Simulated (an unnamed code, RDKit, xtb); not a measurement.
**C6H8ClN: which of the isomers drawn lies lowest?**

A sample of isomers of C6H8ClN is drawn. Aim: find which of them has the lowest free energy at 298.15 K, then its properties. The sample is small against all isomers, and the most stable one of this formula need not be in it.

The funnel: GFN2-xTB relaxations, single points with a density functional, relaxations at B3LYP-D3(BJ)/def2-SVP, harmonic vibrations (at GFN2-xTB), and a last energy at a higher level. All values are calculated.

## 1. Candidates

Isomers were taken from a list of plausible structures; this is a sample, not all of them. That gives 14 candidates.

```
label                         SMILES     spin
 c051              NCC1=C/C(=C\Cl)C1  singlet
 c107  C[C@@H](C#N)[C@@H]1C[C@@H]1Cl  singlet
 c236              CC(C)/C(Cl)=C\C#N  singlet
 c251          C/C(=C\C#N)[C@H](C)Cl  singlet
 c310                  Cc1cc(Cl)cn1C  singlet
 c340                CC/C(Cl)=C\CC#N  singlet
 c400        C[C@]1(C#N)C[C@H](Cl)C1  singlet
 c416        N#C[C@H]1C[C@@H](CCl)C1  singlet
 c441              C=C[C@H](Cl)CCC#N  singlet
 c516           C=N[C@@H]1CC=C(Cl)C1  singlet
 c604             C=C/C(C)=N/C(=C)Cl  singlet
 c869                  N#CC/C=C/CCCl  singlet
 c921       N#C[C@@H]1CC[C@@H](Cl)C1  singlet
 c928                CCC/C(Cl)=C/C#N  singlet
```

Candidates are built by distance geometry, with a force field where one applies, in up to four conformers (letters a to d).

Q: Predict the outcome of this search (final energies at CCSD(T)/def2-SVP + MP2/def2-TZVPP - MP2/def2-SVP).

| quantity | value |
| --- | --- |
| lowest structure found | N#C[C@@H]1CC[C@@H](Cl)C1, singlet |
| next finalist | Cc1cc(Cl)cn1C, singlet, 6.9 kcal/mol higher in G |
| share at equilibrium, among the finalists | 100.0 % |

The lowest structure found is `N#C[C@@H]1CC[C@@H](Cl)C1`. Among the finalists first place is clear (6.9 kcal/mol); structures outside the list aren't covered. HF/STO-3G, HF/def2-SVP and MP2/def2-SVP already put its bonding pattern lowest among the structures in one piece; GFN2-xTB, r2SCAN-D4/def2-SVP and B3LYP-D3(BJ)/def2-SVP favour the singlet Cc1cc(Cl)cn1C. The search is not exhaustive (a finite list of starts, one conformer a finalist), so a lower isomer can't be ruled out. Only 14 drawn patterns were tried, so whole families of isomers are missing, and the result ranks this sample alone. The lowest isomer need not be the one that is made and kept in a bottle, which depends on barriers.

Hardware: 59 of the runs behind this (inputs of 16 atoms), on 2 threads of Intel Xeon Platinum 8488C (Sapphire Rapids). The hosts were shared, and one program was a development build of the unnamed code.
